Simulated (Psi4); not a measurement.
# MP2/def2-SVP (density fitting, core potential, density fitting for correlation, sweep point 6) run of TlI (thallium iodide)

What is the vertical ionisation energy of TlI (thallium iodide) at MP2/def2-SVP (density fitting, core potential, density fitting for correlation, sweep point 6)? Input form: a Python script.

Program for the calculation: Psi4 1.11.

4 further runs of the same task are left out: 4 set aside as unsound or not needed.

### Step 1. The structure to begin with

The species is TlI (2 atoms), meant as a singlet with charge 0. As SMILES, `[I][Tl]`. The coordinates come from a PBE0-D4/def2-TZVP relaxation.

Bond lengths: I1–Tl2 2.841 Å.

### Step 2. A single-point energy at MP2/def2-SVP (density fitting, core potential, density fitting for correlation, sweep point 6)

itl.py

```python
import psi4

psi4.set_memory(1600000000)
psi4.set_num_threads(1)
psi4.set_output_file('psi4.out', False)

m = psi4.geometry("""
0 1
I      0.000000     0.000000    -0.008400
Tl     0.000000     0.000000     2.832460
units angstrom
symmetry c1
""")

options = {'basis': 'def2-SVP', 'reference': 'rhf', 'puream': True, 'scf_type': 'df', 'num_frozen_docc': 8, 'd_convergence': 1e-08, 'e_convergence': 1e-08}
psi4.set_options(options)

energy_value = psi4.energy("mp2")
print(f'total energy {energy_value:.8f} hartree = {energy_value * 27.211386:.5f} eV')
for k, v in sorted(psi4.core.scalar_variables().items()):
    print(f'{k:45s} {v:18.10f}')
```

Run with:

```
$ python itl.py
```

psi4.out:

```text
[...]
    !!!  WARNING: ECP capability is in beta. Please check occupations closely.  !!!
[...]
  Running in c1 symmetry.
[...]
  Nuclear repulsion =   97.793638405887648
[...]
  Multiplicity = 1
[...]
  Nalpha       = 23
  Nbeta        = 23
[...]
    Number of basis functions: 52
[...]
   @DF-RHF iter   1:  -468.06992845276113   -4.51070e+00   9.57352e-03 ADIIS/DIIS
[...]
   @DF-RHF iter  11:  -468.25433063304274   -2.10321e-12   4.25472e-09 DIIS
[...]
    Orbital Energies [Eh]
    ---------------------
    Doubly Occupied:
       1A     -7.683140     2A     -5.677516     3A     -5.534114
       4A     -5.530147     5A     -5.530147     6A     -3.504082
       7A     -3.504082     8A     -3.499584     9A     -2.228410
      10A     -2.226692    11A     -2.226692    12A     -2.222764
      13A     -2.222764    14A     -0.889548    15A     -0.879702
      16A     -0.879702    17A     -0.875011    18A     -0.875011
      19A     -0.824248    20A     -0.499291    21A     -0.337948
      22A     -0.337948    23A     -0.322106
[...]
  @DF-RHF Final Energy:  -468.25433063304274
   => Energetics <=
    Nuclear Repulsion Energy =             97.7936384058876484
    One-Electron Energy =               -1015.4746401345041704
    Two-Electron Energy =                 449.4266710955737381
    Total Energy =                       -468.2543306330427413
[...]
 Multipole Moments:
 ------------------------------------------------------------------------------------
     Multipole            Electronic (a.u.)      Nuclear  (a.u.)        Total (a.u.)
 ------------------------------------------------------------------------------------
 L = 1.  Multiply by 2.5417464519 to convert [e a0] to [Debye]
 Dipole X            :          0.0000002            0.0000000            0.0000002
 Dipole Y            :         -0.0000000            0.0000000           -0.0000000
 Dipole Z            :         41.7402099          -39.7825265            1.9576834
 Magnitude           :                                                    1.9576834
[...]
```

On the terminal:

```text
total energy -468.43527484 hartree = -12746.77308 eV
CURRENT CORRELATION ENERGY                         -0.1809442109
CURRENT ENERGY                                   -468.4352748440
CURRENT REFERENCE ENERGY                         -468.2543306330
CUSTOM SCS-MP2 CORRELATION ENERGY                  -0.1714113017
CUSTOM SCS-MP2 TOTAL ENERGY                      -468.4257419347
DD SOLVATION ENERGY                                 0.0000000000
HF KINETIC ENERGY                                 170.3718495775
HF POTENTIAL ENERGY                              -638.6261802105
HF TOTAL ENERGY                                  -468.2543306330
HF VIRIAL RATIO                                     3.7484254693
MP2 CORRELATION ENERGY                             -0.1809442109
MP2 DOUBLES ENERGY                                 -0.1809442109
MP2 OPPOSITE-SPIN CORRELATION ENERGY               -0.1281883439
MP2 SAME-SPIN CORRELATION ENERGY                   -0.0527558671
MP2 SINGLES ENERGY                                 -0.0000000000
MP2 TOTAL ENERGY                                 -468.4352748440
NUCLEAR REPULSION ENERGY                           97.7936384059
ONE-ELECTRON ENERGY                             -1015.4746401345
PCM POLARIZATION ENERGY                             0.0000000000
PE ENERGY                                           0.0000000000
SCF ITERATION ENERGY                             -468.2543306330
SCF ITERATIONS                                     11.0000000000
SCF TOTAL ENERGY                                 -468.2543306330
SCS-MP2 CORRELATION ENERGY                         -0.1714113017
SCS-MP2 TOTAL ENERGY                             -468.4257419347
TWO-ELECTRON ENERGY                               449.4266710956
```

Wall time 3.9 s (1 thread of Intel Xeon at 2.70GHz, shared host); peak memory 0.2 GiB.

### Step 3. The doublet cation, same level

job.py

```python
import psi4

psi4.set_memory(1600000000)
psi4.set_num_threads(1)
psi4.core.set_output_file('psi4.out', False)

mol = psi4.geometry("""
1 2
I      0.000000     0.000000    -0.008400
Tl     0.000000     0.000000     2.832460
symmetry c1
""")

options = {'basis': 'def2-SVP', 'reference': 'uhf', 'puream': True, 'scf_type': 'df', 'num_frozen_docc': 8, 'd_convergence': 1e-08, 'e_convergence': 1e-08, 'maxiter': 100}
psi4.set_options(options)

energy_value = psi4.energy("mp2", molecule=mol)
print(f'mp2 energy: {energy_value:.10f} Eh')
```

Run with:

```
$ python job.py
```

psi4.out:

```text
[...]
    !!!  WARNING: ECP capability is in beta. Please check occupations closely.  !!!
[...]
  Running in c1 symmetry.
[...]
  Nuclear repulsion =   97.793638405887648
[...]
  Multiplicity = 2
[...]
  Nalpha       = 23
  Nbeta        = 22
[...]
    Number of basis functions: 52
[...]
   @DF-UHF iter   1:  -467.78096785293320   -4.22174e+00   8.24003e-03 ADIIS/DIIS
[...]
   @DF-UHF iter  20:  -467.96025402147887   -3.92220e-12   9.51585e-09 DIIS
[...]
   @S^2 Observed:                7.849705607E-01
[...]
    Orbital Energies [Eh]
    ---------------------
    Alpha Occupied:
       1A     -7.948237     2A     -5.906839     3A     -5.812678
       4A     -5.787934     5A     -5.787934     6A     -3.733427
       7A     -3.731291     8A     -3.731291     9A     -2.503626
      10A     -2.496341    11A     -2.496341    12A     -2.475994
      13A     -2.475994    14A     -1.140061    15A     -1.107012
      16A     -1.107012    17A     -1.104623    18A     -1.104623
      19A     -1.084658    20A     -0.738709    21A     -0.593222
      22A     -0.578562    23A     -0.578562
    Alpha Virtual:
      24A     -0.168822    25A     -0.168822    26A     -0.115463
[...]
  @DF-UHF Final Energy:  -467.96025402147887
   => Energetics <=
    Nuclear Repulsion Energy =             97.7936384058876484
    One-Electron Energy =               -1004.2923113885299244
    Two-Electron Energy =                 438.5384189611633587
    Total Energy =                       -467.9602540214788746
  UHF NO Occupations:
  HONO-2 :   21  A 1.9982686
  HONO-1 :   22  A 1.9846951
[...]
 Multipole Moments:
 ------------------------------------------------------------------------------------
     Multipole            Electronic (a.u.)      Nuclear  (a.u.)        Total (a.u.)
 ------------------------------------------------------------------------------------
 L = 1.  Multiply by 2.5417464519 to convert [e a0] to [Debye]
 Dipole X            :         -0.0000005            0.0000000           -0.0000005
 Dipole Y            :          0.0000001            0.0000000            0.0000001
 Dipole Z            :         41.0042517          -39.7825265            1.2217252
 Magnitude           :                                                    1.2217252
[...]
```

The script printed:

```text
mp2 energy: -468.1152678667 Eh
```

Wall time 4.5 s (1 thread of Intel Xeon at 2.70GHz, shared host); peak memory 0.2 GiB.

### Step 4. Outcome

At MP2/def2-SVP (density fitting, core potential, density fitting for correlation, sweep point 6), 8 core orbitals frozen:

| quantity | value |
| --- | --- |
| singlet TlI: total energy | -468.43527 Eh |
| singlet TlI: HOMO energy (Hartree–Fock orbitals) | -8.76 eV |
| singlet TlI: LUMO energy (Hartree–Fock orbitals) | 0.41 eV |
| singlet TlI: HOMO–LUMO gap (Hartree–Fock orbitals) | 9.18 eV |
| singlet TlI: correlation energy (8 core orbitals frozen) | -180.9 mEh |
| doublet cation: total energy | -468.11527 Eh |
| doublet cation: HOMO energy (Hartree–Fock orbitals) (highest over α and β) | -15.32 eV |
| doublet cation: LUMO energy (Hartree–Fock orbitals) (lowest over α and β) | -7.30 eV |
| doublet cation: correlation energy (8 core orbitals frozen) | -155.0 mEh |
| doublet cation: ⟨S²⟩ of the reference determinant | 0.785 |
| vertical ionisation energy (to the doublet cation) | 8.708 eV |

Removing an electron at fixed nuclei costs 8.71 eV (840 kJ/mol).
